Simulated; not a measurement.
**BrCl (bromine chloride) at PBE/def2-TZVPPD**

Aim: the electronic atomisation energy of BrCl (bromine chloride) at PBE/def2-TZVPPD, from 3 runs. 

The results are computed with an electronic-structure code.

## 1. The molecule

The species is BrCl (2 atoms), meant as a singlet with charge 0. As SMILES, `ClBr`. The bond length is the measured one.

Bond lengths: Cl1–Br2 2.136 Å.

## 2. The energy at PBE/def2-TZVPPD

File in.yaml:

```yaml
crystal:
  periodic: [false, false, false]
  atoms:
    - {symbol: Cl, position_ang: [0.000000, 0.000000, 0.000000]}
    - {symbol: Br, position_ang: [0.000000, 0.000000, 2.136065]}
basis:
  gaussian: {orbitals: def2-TZVPPD.json}
output: {orbitals: {seedname: orbitals}}
accuracy: high
hamiltonian: {xc: pbe}
```

The basis set def2-TZVPPD is read from a file made from the Basis Set Exchange's data (not shown).

Launch:

```console
$ dft run in.yaml --threads 1 --pin off --max-ram 3480MiB --events-out events.jsonl --progress --plain --runs-dir runs
```

Standard output:

```text
Warning: RAYON_NUM_THREADS=1 ignored (pool sized by the plan → 1); use --threads N
Functional definition: PBE
  name "PBE"
  parameter kappa = 0.804
  parameter beta = 0.06672455060314922
  exchange = pbe_x(kappa = kappa, mu = beta*pi^2/3)
  correlation = pbe_c(beta = beta)
1351 factors; integrals over basis functions are off by at most 4.2e-9 eV
mean field evaluation 1: about -82553.1012 eV, gradient 1.3e1 eV
mean field evaluation 2: about -82552.7912 eV, gradient 1.6e1 eV
mean field evaluation 4: about -82553.3316 eV, gradient 7.6e-1 eV
mean field evaluation 8: about -82553.3325 eV, gradient 3.2e-2 eV
mean field evaluation 16: about -82553.3325 eV, gradient 7.8e-7 eV
mean field -82553.33249833 eV, -3033.7790126551 hartree, gradient 3.9e-8 eV, S^2 0.000000; 0 other end points of the search recorded, 0 dependent functions left out
reference -82553.33250297 eV, -3033.7790128257 hartree; 26, 26 occupied and 82, 82 virtual orbitals, 1351 factors
Total energy: -82553.33250297 eV, -3033.7790128257 hartree
```

Run time: 4.5 s. Hardware: 1 thread of Arm Neoverse V1, shared host; peak memory 0.2 GiB.

## 3. The Br atom

File input.yaml:

```yaml
crystal:
  periodic: [false, false, false]
  atoms:
    - {symbol: Br, position_ang: [0.000000, 0.000000, 0.000000]}
basis:
  gaussian:
    orbitals: def2-TZVPPD.json
total_charge: 0
magnetization:
  spin_polarized: true
  initial_magnetization: 1
hamiltonian:
  xc: pbe
accuracy: high
```

The basis set def2-TZVPPD is read from a file made from the Basis Set Exchange's data (not shown).

Launch:

```console
$ dft run input.yaml --threads 1 --pin off --max-ram 3480MiB --events-out events.jsonl --progress --plain --runs-dir runs
```

Standard output (excerpt; [...] marks lines left out):

```text
Warning: RAYON_NUM_THREADS=1 ignored (pool sized by the plan → 1); use --threads N
[... 6 set-up lines as earlier in the session ...]
543 factors; integrals over basis functions are off by at most 4.1e-9 eV
mean field evaluation 1: about -70034.3908 eV, gradient 7.0e0 eV
mean field evaluation 2: about -70034.2437 eV, gradient 7.7e0 eV
mean field evaluation 4: about -70034.4962 eV, gradient 2.1e0 eV
mean field evaluation 8: about -70034.5214 eV, gradient 5.3e-2 eV
mean field evaluation 16: about -70034.5214 eV, gradient 2.5e-7 eV
mean field evaluation 32: about -70034.5213 eV, gradient 1.6e-1 eV
mean field -70034.52140226 eV, -2573.7211904296 hartree, gradient 2.3e-8 eV, S^2 0.752206; 2 other end points of the search recorded, 0 dependent functions left out
reference -70034.52140627 eV, -2573.7211905770 hartree; 18, 17 occupied and 39, 40 virtual orbitals, 543 factors
Total energy: -70034.52140627 eV, -2573.7211905770 hartree
```

It took 3.9 s on 1 thread of Arm Neoverse V1, shared host; peak memory 0.1 GiB.

## 4. The Cl atom at the same level

File in.yaml:

```yaml
basis:
  gaussian:
    orbitals: def2-TZVPPD.json
crystal:
  periodic: [false, false, false]
  atoms:
    - {symbol: Cl, position_ang: [0.000000, 0.000000, 0.000000]}
magnetization:
  spin_polarized: true
  initial_magnetization: 1
accuracy: high
hamiltonian:
  xc: pbe
```

The basis set def2-TZVPPD is read from a file made from the Basis Set Exchange's data (not shown).

Run the same way, it converges to -459.95936 Eh (log not shown).

## 5. Summary of results

Level: PBE/def2-TZVPPD.

```
                     quantity           value
       molecule: total energy  -3033.77901 Eh
        molecule: HOMO energy        -7.06 eV
        molecule: LUMO energy        -4.41 eV
      molecule: HOMO–LUMO gap         2.66 eV
        Br atom: total energy  -2573.72119 Eh
                Br atom: ⟨S²⟩           0.752
        Cl atom: total energy   -459.95936 Eh
                Cl atom: ⟨S²⟩           0.753
electronic atomisation energy        2.679 eV
```

What this shows: Taking the molecule apart into free atoms costs 2.68 eV (259 kJ/mol), before zero-point energy and without spin-orbit coupling.
